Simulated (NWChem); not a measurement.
|  | SMILES | formula | geometry optimised at |
|---|---|---|---|
| A | C1OCOCO1 | C3H6O3 | PBE0/def2-SVP |
| B | B | BH3 | PBE0/def2-SVP |
| C | C=CC1CC1 | C5H8 | PBE0/def2-SVP |
| D | ICI | CH2I2 | PBE0/def2-SVP |

**Question.** Rank by dipole moment, lowest first, as NWChem gives it at B3LYP/def2-TZVP; def2 core potentials past Kr. Flexible species stand in one conformer each, which need not be the lowest.

**Answer.** B (0.00 D), C (0.61 D), D (1.16 D), A (1.83 D)
